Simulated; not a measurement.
# GaSb: a single-point run

The task is a single-point run on GaSb. The structure is shown as the input types it. The cell is built on a prototype (wurtzite) and needn't be the phase found in nature.

Computed with an electronic-structure code (density functional or hybrid calculation with the settings of its input, plane waves (as first typed), unless a step's input says otherwise).

### 1 The system as given

The structure is hexagonal, space group P6_3mc (No. 186). The conventional cell has a = 4.324 Å, b = 4.324 Å, c = 7.120 Å, α = 90.00°, β = 90.00°, γ = 120.00°. Around Ga (site symmetry 3m) lie 4 Sb at 2.65 to 2.66 Å. Sb (site symmetry 3m) has 4 Ga at 2.65 to 2.66 Å as nearest neighbours.

Coordinates:

```
CELL_PARAMETERS angstrom
4.32364 0.00000 0.00000
-2.16182 3.74438 0.00000
0.00000 0.00000 7.11996
ATOMIC_POSITIONS crystal
Ga 0.33333 0.66667 0.00045
Ga 0.66667 0.33333 0.50045
Sb 0.33333 0.66667 0.37455
Sb 0.66667 0.33333 0.87455
```

### 2 Running it

input.yaml reads:

```yaml
crystal:
  lattice:
    - [4.3236388108, 0.0, 0.0]
    - [-2.1618194054, 3.7443810469, 0.0]
    - [0.0, 0.0, 7.1199593586]
  atoms:
    - { symbol: Ga, position: [0.3333333333, 0.6666666667, 0.0004501398] }
    - { symbol: Ga, position: [0.6666666667, 0.3333333333, 0.5004501398] }
    - { symbol: Sb, position: [0.3333333333, 0.6666666667, 0.3745498602] }
    - { symbol: Sb, position: [0.6666666667, 0.3333333333, 0.8745498602] }
kpoints:
  mp_grid: { grid: [6, 6, 4] }
hamiltonian:
  xc: pbe
scf:
  occupations: { method: fermi_dirac, width: 0.02 }
  n_extra_bands: 5
  mixing: { beta: 0.005 }
  max_iter: 66
output:
  forces: true
  stress: true
  eigenvalues: true
```

Launch:

```console
$ dft run input.yaml --threads 4 --pin off --max-ram 3686MiB --backend cpu --events-out ev --progress --plain --runs-dir out
```

**Question.** How will this run end, and is anything wrong with its input?

The program finished normally. That alone doesn't make the input a sound one.

In the input, scf.mixing.beta is 0.005. The risk: mixing too weak. Here it converged all the same; such a setting changes the road, not the converged state.

Run again and compare: delete scf.mixing.beta (the default then holds).

Time and hardware: the run behind this (4 atoms in its input) took 1.8 s of wall time on 4 threads (processor not recorded). The program was a development build.
